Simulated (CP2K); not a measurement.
# doublet C2H4BCl−: levels of theory compared

Aim: a comparison of 3 runs (AM1, PM3, GFN2-xTB) of doublet C2H4BCl−. 

The results are computed with CP2K 2026.2.

2 further runs of the same task are left out: 1 that didn't finish, 1 set aside as unsound or not needed. Runs told in other sessions of the task aren't counted.

### Step 1. Starting point

C2H4BCl−: 8 atoms, total charge -1, spin state doublet. SMILES of the parent species: `C=CBCl`. Geometry: relaxed at PBE0-D4/def2-TZVP. That shape belongs to the parent species and isn't relaxed for this state.

Bond lengths: C1–C2 1.337 Å, C2–B3 1.531 Å, B3–Cl4 1.751 Å, C1–H5 1.086 Å, C1–H6 1.086 Å, C2–H7 1.088 Å, B3–H8 1.193 Å. Angles: C1–C2–B3 119.9°, C2–B3–Cl4 121.0°, C1–C2–H7 119.0°, B3–C2–H7 121.2°, C2–C1–H5 120.8°, C2–C1–H6 122.7°, C2–B3–H8 121.9°, Cl4–B3–H8 117.1°, H5–C1–H6 116.5°.

### Step 2. A single-point energy at AM1 (run 1)

The input, molecule.pdb:

```
HETATM    1 C    MOL A   1       0.357   1.220  -0.260  1.00  0.00           C
HETATM    2 C    MOL A   1       0.354   0.058   0.401  1.00  0.00           C
HETATM    3 B    MOL A   1      -0.529  -1.094  -0.086  1.00  0.00           B
HETATM    4 Cl   MOL A   1      -0.555  -2.628   0.757  1.00  0.00          CL
HETATM    5 H    MOL A   1      -0.260   1.360  -1.143  1.00  0.00           H
HETATM    6 H    MOL A   1       0.965   2.067   0.045  1.00  0.00           H
HETATM    7 H    MOL A   1       0.984  -0.049   1.281  1.00  0.00           H
HETATM    8 H    MOL A   1      -1.225  -0.992  -1.050  1.00  0.00           H
END
```

The input, calc.inp:

```
&GLOBAL
    PROJECT calc
    RUN_TYPE ENERGY
    PRINT_LEVEL MEDIUM
&END GLOBAL
&FORCE_EVAL
    METHOD Quickstep
    &DFT
        CHARGE -1
        MULTIPLICITY 2
        LSD T
        &QS
            METHOD AM1
            EPS_DEFAULT 1.0E-10
            &SE
                &COULOMB
                    CUTOFF [angstrom] 50
                    RC_RANGE [angstrom] 0
                &END COULOMB
                &EXCHANGE
                    CUTOFF [angstrom] 50
                    RC_RANGE [angstrom] 0
                &END EXCHANGE
            &END SE
        &END QS
        &POISSON
            PERIODIC NONE
            POISSON_SOLVER ANALYTIC
        &END POISSON
        &SCF
            SCF_GUESS ATOMIC
            EPS_SCF 1.0E-07
            MAX_SCF 40
            &OT ON
                MINIMIZER CG
                PRECONDITIONER FULL_SINGLE_INVERSE
            &END OT
            &OUTER_SCF
                EPS_SCF 1.0E-07
                MAX_SCF 10
            &END OUTER_SCF
        &END SCF
        &PRINT
            &MOMENTS
                PERIODIC F
                REFERENCE COM
                MAX_MOMENT 1
            &END MOMENTS
            &MO_CUBES
                NLUMO 3
                NHOMO -1
                WRITE_CUBE F
            &END MO_CUBES
            &HIRSHFELD OFF
            &END HIRSHFELD
        &END PRINT
    &END DFT
    &SUBSYS
        &CELL
            ABC [angstrom] 14.2 16.7 14.4
            PERIODIC NONE
        &END CELL
        &TOPOLOGY
            COORD_FILE_NAME molecule.pdb
            COORD_FILE_FORMAT PDB
            CONN_FILE_FORMAT OFF
            &CENTER_COORDINATES
            &END CENTER_COORDINATES
        &END TOPOLOGY
    &END SUBSYS
&END FORCE_EVAL
```

Command:

```
$ OMP_NUM_THREADS=1 cp2k.psmp calc.inp > calc.out
```

The program printed:

```text
CP2K| version string:                                       CP2K version 2026.2
[...]
 GLOBAL| Method name                                                        CP2K
[...]
 GLOBAL| Run type                                                         ENERGY
[...]
                             - Atoms:                                          8
[...]
                             - Spherical basis functions:                     20
[...]
 Number of electrons:                                                         12
[...]
     1 OT CG       0.80E-01    0.0     0.18956671       -23.4866198102 -2.35E+01
[...]
    21 OT CG       0.41E+00    0.0     0.00000008       -27.7386504660 -1.44E-12
  *** SCF run converged in    21 steps ***
  Core-core repulsion energy [eV]:                           1111.10954174001699
  Core Hamiltonian energy [eV]:                             -1219.06390524507265
  Two-electron integral energy [eV]:                        -1293.70540397464106
  Electronic energy [eV]:                                   -1865.91660723239306
  Total energy [eV]:                                         -754.80706549237618
  Atomic reference energy [eV]:                               754.13303365432182
  Heat of formation [kcal/mol]:                               -15.54354467318641
[...]
 SE_DIPOLE| Moment [Debye]          0.70547825       3.04716243      -0.82598957
 SE_DIPOLE| Derivative [a.u.]       0.00000000       0.00000000       0.00000000
 *** WARNING in qs_scf_post_se.F:140 :: Printing of MO cube files not ***
 *** implemented for Semi-Empirical method.                           ***
 ENERGY| Total FORCE_EVAL ( QS ) energy [hartree]            -27.738650465970821
[...]
```

Wall time 1.4 s (1 thread of Arm Neoverse V1, shared host).

### Step 3. A single-point energy at PM3 (run 2)

The input, gas.inp:

```
&FORCE_EVAL
  METHOD QS
  &DFT
    CHARGE -1
    MULTIPLICITY 2
    LSD T
    &QS
      METHOD PM3
      EPS_DEFAULT 1.0E-10
      &SE
        &COULOMB
          CUTOFF [angstrom] 50
          RC_RANGE [angstrom] 0
        &END
        &EXCHANGE
          CUTOFF [angstrom] 50
          RC_RANGE [angstrom] 0
        &END
      &END
    &END
    &POISSON
      PERIODIC NONE
      POISSON_SOLVER ANALYTIC
    &END
    &SCF
      SCF_GUESS ATOMIC
      EPS_SCF 1.0E-07
      MAX_SCF 50
      &OT ON
        MINIMIZER DIIS
        PRECONDITIONER FULL_SINGLE_INVERSE
      &END
      &OUTER_SCF
        EPS_SCF 1.0E-07
        MAX_SCF 5
      &END
    &END
    &PRINT
      &MOMENTS
        PERIODIC F
        REFERENCE COM
        MAX_MOMENT 1
      &END
      &MO_CUBES
        NLUMO 5
        NHOMO -1
        WRITE_CUBE F
      &END
      &HIRSHFELD OFF
      &END
    &END
  &END
  &SUBSYS
    &CELL
      ABC [angstrom] 18.2 20.7 18.4
      PERIODIC NONE
    &END
    &COORD
      UNIT bohr
      C      0.6753881     2.3052769    -0.4913288
      C      0.6685851     0.1090372     0.7579691
      B     -0.9989092    -2.0681163    -0.1632723
      Cl    -1.0489870    -4.9654444     1.4297668
      H     -0.4907619     2.5707834    -2.1595790
      H      1.8237747     3.9060639     0.0848487
      H      1.8594905    -0.0920297     2.4213061
      H     -2.3149145    -1.8736635    -1.9849683
    &END
    &TOPOLOGY
      &CENTER_COORDINATES
      &END
    &END
  &END
&END

&GLOBAL
  PROJECT gas
  RUN_TYPE ENERGY
  PRINT_LEVEL MEDIUM
&END
```

Command:

```
$ OMP_NUM_THREADS=1 cp2k.psmp -i gas.inp -o gas.out
```

The program printed:

```text
CP2K| version string:                                       CP2K version 2026.2
[...]
 GLOBAL| Method name                                                        CP2K
[...]
 GLOBAL| Run type                                                         ENERGY
[...]
                             - Atoms:                                          8
[...]
                             - Spherical basis functions:                     20
[...]
 Number of electrons:                                                         12
[...]
     1 OT DIIS     0.80E-01    0.0     0.21347572       -20.4653164865 -2.05E+01
[...]
     3 OT DIIS     0.80E-01    0.0     0.00000009       -24.7998157577 -4.31E-12
  *** SCF run converged in     3 steps ***
  Core-core repulsion energy [eV]:                           1092.66846730121074
  Core Hamiltonian energy [eV]:                             -1032.99384599729342
  Two-electron integral energy [eV]:                        -1469.02385491828659
  Electronic energy [eV]:                                   -1767.50577345643683
  Total energy [eV]:                                         -674.83730615522597
  Atomic reference energy [eV]:                               673.05794065432178
  Heat of formation [kcal/mol]:                               -41.03314649508022
[...]
 SE_DIPOLE| Moment [Debye]         -0.77137609      -0.04603799      -0.97613721
 SE_DIPOLE| Derivative [a.u.]       0.00000000       0.00000000       0.00000000
 *** WARNING in qs_scf_post_se.F:140 :: Printing of MO cube files not ***
 *** implemented for Semi-Empirical method.                           ***
 ENERGY| Total FORCE_EVAL ( QS ) energy [hartree]            -24.799815757721230
[...]
```

Run time: 1.8 s. Hardware: 1 thread of Arm Neoverse V1, shared host.

### Step 4. The energy at GFN2-xTB (run 3)

The input, molecule.xyz:

```xyz
8

C      0.357400     1.219900    -0.260000
C      0.353800     0.057700     0.401100
B     -0.528600    -1.094400    -0.086400
Cl    -0.555100    -2.627600     0.756600
H     -0.259700     1.360400    -1.142800
H      0.965100     2.067000     0.044900
H      0.984000    -0.048700     1.281300
H     -1.225000    -0.991500    -1.050400
```

The input, qs.inp:

```
&GLOBAL
 PROJECT qs
 RUN_TYPE ENERGY
 PRINT_LEVEL MEDIUM
&END GLOBAL

&FORCE_EVAL
 METHOD Quickstep
 &DFT
  CHARGE -1
  MULTIPLICITY 2
  SPIN_POLARIZED T
  # Quickstep
  &QS
   METHOD XTB
   EPS_DEFAULT 1.0E-10
   &XTB
    GFN_TYPE TBLITE
    &TBLITE
     METHOD GFN2
    &END TBLITE
    CHECK_ATOMIC_CHARGES F
   &END XTB
  &END QS
  &POISSON
   PERIODIC NONE
   POISSON_SOLVER ANALYTIC
  &END POISSON
  # SCF settings
  &SCF
   SCF_GUESS ATOMIC
   EPS_SCF 1.0E-07
   MAX_SCF 150
   ADDED_MOS 2
   &DIAGONALIZATION
    ALGORITHM STANDARD
   &END DIAGONALIZATION
   &MIXING
    METHOD DIRECT_P_MIXING
    ALPHA 0.4
   &END MIXING
   &SMEAR ON
    METHOD FERMI_DIRAC
    ELECTRONIC_TEMPERATURE [K] 300
    FIXED_MAGNETIC_MOMENT 1.0
   &END SMEAR
  &END SCF
  # extra output
  &PRINT
   &MOMENTS
    PERIODIC F
    REFERENCE COM
    MAX_MOMENT 1
   &END MOMENTS
   &MO ON
    ENERGIES T
    OCCUPATION_NUMBERS T
    NDIGITS 6
    &EACH
     QS_SCF 0
    &END EACH
    ADD_LAST NUMERIC
   &END MO
   &HIRSHFELD OFF
   &END HIRSHFELD
  &END PRINT
 &END DFT
 # structure
 &SUBSYS
  # box in angstrom
  &CELL
   ABC [angstrom] 18.2 20.7 18.4
   PERIODIC NONE
  &END CELL
  &TOPOLOGY
   COORD_FILE_NAME molecule.xyz
   COORD_FILE_FORMAT XYZ
   &CENTER_COORDINATES
   &END CENTER_COORDINATES
  &END TOPOLOGY
 &END SUBSYS
&END FORCE_EVAL
```

Command:

```
$ OMP_NUM_THREADS=1 cp2k.psmp -i qs.inp > qs.out 2>&1
```

The program printed:

```text
CP2K| version string:                                       CP2K version 2026.2
[...]
 GLOBAL| Method name                                                        CP2K
[...]
 GLOBAL| Run type                                                         ENERGY
[...]
                             - Atoms:                                          8
[...]
                             - Spherical basis functions:                     25
[...]
 Number of electrons:                                                         12
[...]
  *** SCF run converged in    20 steps ***
[...]
  Fermi energy:                                                -0.01476762485136
[...]
 TB_DIPOLE| Moment [Debye]         -0.11091335      -1.56409724       0.75136097
 TB_DIPOLE| Derivative [a.u.]       0.00000000       0.00000000       0.00000000
[...]
 ENERGY| Total FORCE_EVAL ( QS ) energy [hartree]            -12.264539121052245
[...]
```

Run time: 0.3 s. Hardware: 1 thread of Arm Neoverse V1, shared host.

### Step 5. The series

| run | level | iteration cap | cell | energy (Eh) | heat of formation (kcal/mol) | wall time |
| --- | --- | --- | --- | --- | --- | --- |
| 1 | AM1 | 40 | (14.2, 16.7, 14.4) | -27.738650 | -15.5 | 1.4 s |
| 2 | PM3 | 50 | (18.2, 20.7, 18.4) | -24.799816 | -41.0 | 1.8 s |
| 3 | GFN2-xTB | 150 | (18.2, 20.7, 18.4) | -12.264539 | – | 0.3 s |

### Step 6. Summary of results

| quantity | value |
| --- | --- |
| run 3: total energy | -12.26454 Eh |
| run 3: HOMO energy (highest over α and β) | -1.39 eV |
| run 3: LUMO energy (lowest over α and β) | -0.87 eV |
| run 3: dispersion energy | -13.42 kJ/mol |

Force-field and semi-empirical energies have zeros of their own, so their totals don't compare. All runs together took 3.5 s, the longest 1.8 s.
